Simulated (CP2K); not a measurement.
# GeHOF2 (SMILES [OH][Ge]([F])[F]) at PM6

What is the vertical doublet–quartet gap of GeHOF2 at PM6? 

The results are computed with CP2K 2026.2.

## (1) The system as given

GeHOF2 has 5 atoms, charge 0, and is taken as a doublet. SMILES: `[OH][Ge]([F])[F]`. Geometry: a GFN2-xTB relaxation, a rough one for these elements and not checked as a minimum. This is one conformer, not always the lowest.

Bond lengths: O1–Ge2 1.765 Å, Ge2–F3 1.812 Å, Ge2–F4 1.856 Å, O1–H5 0.958 Å. Angles: O1–Ge2–F3 100.2°, O1–Ge2–F4 102.7°, F3–Ge2–F4 103.9°, Ge2–O1–H5 118.5°.

## (2) A single-point energy at PM6

File molecule.xyz:

```xyz
5

O      0.054440     1.187970    -0.077200
Ge    -0.190380    -0.407690     0.636000
F      1.531590    -0.916850     0.878350
F     -0.755000    -1.419840    -0.813090
H     -0.640660     1.556410    -0.624070
```

File calc.inp:

```
&GLOBAL
  PROJECT calc
  RUN_TYPE ENERGY
  PRINT_LEVEL MEDIUM
&END GLOBAL

&FORCE_EVAL
  METHOD QUICKSTEP
  &DFT
    MULTIPLICITY 2
    SPIN_POLARIZED T
    &QS
      METHOD PM6
      EPS_DEFAULT 1.0E-10
      &SE
        &COULOMB
          CUTOFF [angstrom] 50
          RC_RANGE [angstrom] 0
        &END COULOMB
        &EXCHANGE
          CUTOFF [angstrom] 50
          RC_RANGE [angstrom] 0
        &END EXCHANGE
      &END SE
    &END QS
    &POISSON
      PERIODIC NONE
      POISSON_SOLVER ANALYTIC
    &END POISSON
    # SCF settings
    &SCF
      SCF_GUESS ATOMIC
      EPS_SCF 1.0E-07
      MAX_SCF 100
      ADDED_MOS 4
      &DIAGONALIZATION
        ALGORITHM STANDARD
      &END DIAGONALIZATION
      &MIXING
        METHOD DIRECT_P_MIXING
        ALPHA 0.4
      &END MIXING
    &END SCF
    # extra output
    &PRINT
      &MOMENTS
        PERIODIC F
        REFERENCE COM
        MAX_MOMENT 1
      &END MOMENTS
      &MO ON
        ENERGIES T
        OCCUPATION_NUMBERS T
        NDIGITS 6
        &EACH
          QS_SCF 0
        &END EACH
        ADD_LAST NUMERIC
      &END MO
      &HIRSHFELD OFF
      &END HIRSHFELD
    &END PRINT
  &END DFT
  # atoms, cell and kinds
  &SUBSYS
    # vacuum box
    &CELL
      ABC 12.3 13 11.7
      PERIODIC NONE
    &END CELL
    &TOPOLOGY
      COORD_FILE_NAME molecule.xyz
      COORD_FILE_FORMAT XYZ
      &CENTER_COORDINATES
      &END CENTER_COORDINATES
    &END TOPOLOGY
  &END SUBSYS
&END FORCE_EVAL
```

Run with:

```sh
$ OMP_NUM_THREADS=1 cp2k.psmp -i calc.inp > calc.out 2>&1
```

Output:

```text
CP2K| version string:                                       CP2K version 2026.2
[...]
 GLOBAL| Method name                                                        CP2K
[...]
 GLOBAL| Run type                                                         ENERGY
[...]
                             - Atoms:                                          5
[...]
                             - Spherical basis functions:                     17
[...]
 Number of electrons:                                                         13
[...]
     1 P_Mix/Diag. 0.40E+00    0.0     0.44527419       -45.6214965445 -4.56E+01
[...]
    23 DIIS/Diag.  0.49E-07    0.0     0.00000009       -48.8366112468 -1.99E-13
  *** SCF run converged in    23 steps ***
  Core-core repulsion energy [eV]:                           1262.23410253597967
  Core Hamiltonian energy [eV]:                             -2275.22750638211392
  Two-electron integral energy [eV]:                         -631.83674208654759
  Electronic energy [eV]:                                   -2591.14587742538788
  Total energy [eV]:                                        -1328.91177488940798
  Atomic reference energy [eV]:                              1321.72340461012823
  Heat of formation [kcal/mol]:                              -165.76776979248163
[...]
 SE_DIPOLE| Moment [Debye]          3.49515710      -1.85651623      -2.42721066
 SE_DIPOLE| Derivative [a.u.]       0.00000000       0.00000000       0.00000000
 ENERGY| Total FORCE_EVAL ( QS ) energy [hartree]            -48.836611246774964
[...]
```

Wall time 0.3 s (1 thread of Arm Neoverse V1, shared host).

## (3) The quartet at the same level

molecule.xyz is that of step 2.

File molecule.inp:

```
&GLOBAL
  PROJECT_NAME molecule
  RUN_TYPE ENERGY
  PRINT_LEVEL MEDIUM
&END GLOBAL
&FORCE_EVAL
  METHOD Quickstep
  &DFT
    MULTIPLICITY 4
    UNRESTRICTED_KOHN_SHAM T
    &QS
      METHOD PM6
      EPS_DEFAULT 1.0E-10
      &SE
        &COULOMB
          CUTOFF [angstrom] 50
          RC_RANGE [angstrom] 0
        &END COULOMB
        &EXCHANGE
          CUTOFF [angstrom] 50
          RC_RANGE [angstrom] 0
        &END EXCHANGE
      &END SE
    &END QS
    &POISSON
      PERIODIC NONE
      POISSON_SOLVER ANALYTIC
    &END POISSON
    &SCF
      SCF_GUESS ATOMIC
      EPS_SCF 1.0E-07
      MAX_SCF 30
      &OT
        MINIMIZER DIIS
        PRECONDITIONER FULL_SINGLE_INVERSE
      &END OT
      &OUTER_SCF
        EPS_SCF 1.0E-07
        MAX_SCF 10
      &END OUTER_SCF
    &END SCF
    &PRINT
      &MOMENTS
        PERIODIC F
        REFERENCE COM
        MAX_MOMENT 1
      &END MOMENTS
      &MO_CUBES
        NLUMO 3
        NHOMO -1
        WRITE_CUBE F
      &END MO_CUBES
      &HIRSHFELD OFF
      &END HIRSHFELD
    &END PRINT
  &END DFT
  &SUBSYS
    &CELL
      ABC 12.3 13 11.7
      PERIODIC NONE
    &END CELL
    &TOPOLOGY
      COORD_FILE_NAME molecule.xyz
      COORD_FILE_FORMAT XYZ
      &CENTER_COORDINATES
      &END CENTER_COORDINATES
    &END TOPOLOGY
  &END SUBSYS
&END FORCE_EVAL
```

Run with:

```sh
$ OMP_NUM_THREADS=1 cp2k.psmp -i molecule.inp -o molecule.out
```

Output:

```text
CP2K| version string:                                       CP2K version 2026.2
[...]
 GLOBAL| Method name                                                        CP2K
[...]
 GLOBAL| Run type                                                         ENERGY
[...]
                             - Atoms:                                          5
[...]
                             - Spherical basis functions:                     17
[...]
 Number of electrons:                                                         14
[...]
     1 OT DIIS     0.80E-01    0.0     0.18114376       -46.0266350688 -4.60E+01
[...]
     6 OT DIIS     0.80E-01    0.0     0.00000007       -48.6501653719 -4.31E-12
  *** SCF run converged in     6 steps ***
  Core-core repulsion energy [eV]:                           1262.23410253597967
  Core Hamiltonian energy [eV]:                             -2224.60863847587370
  Two-electron integral energy [eV]:                         -722.92757736023225
  Electronic energy [eV]:                                   -2586.07242715598977
  Total energy [eV]:                                        -1323.83832462001033
  Atomic reference energy [eV]:                              1321.72340461012823
  Heat of formation [kcal/mol]:                               -48.77121791266075
[...]
 SE_DIPOLE| Moment [Debye]          2.26672717      -5.02707312      -0.60547422
 SE_DIPOLE| Derivative [a.u.]       0.00000000       0.00000000       0.00000000
 *** WARNING in qs_scf_post_se.F:140 :: Printing of MO cube files not ***
 *** implemented for Semi-Empirical method.                           ***
 ENERGY| Total FORCE_EVAL ( QS ) energy [hartree]            -48.650165371910894
[...]
```

Wall time 1.2 s (1 thread of Arm Neoverse V1, shared host).

## (4) Outcome

At PM6:

| quantity | value |
| --- | --- |
| doublet: total energy | -48.83661 Eh |
| doublet: dipole moment | 4.64 D |
| doublet: HOMO energy (highest over α and β) | -9.73 eV |
| doublet: LUMO energy (lowest over α and β) | -3.26 eV |
| doublet: heat of formation | -165.8 kcal/mol |
| quartet: total energy | -48.65017 Eh |
| quartet: dipole moment | 5.55 D |
| quartet: heat of formation | -48.8 kcal/mol |
| vertical energy of the quartet above the doublet | 5.073 eV |

At this shape the quartet lies 5.07 eV (117 kcal/mol) above the doublet.
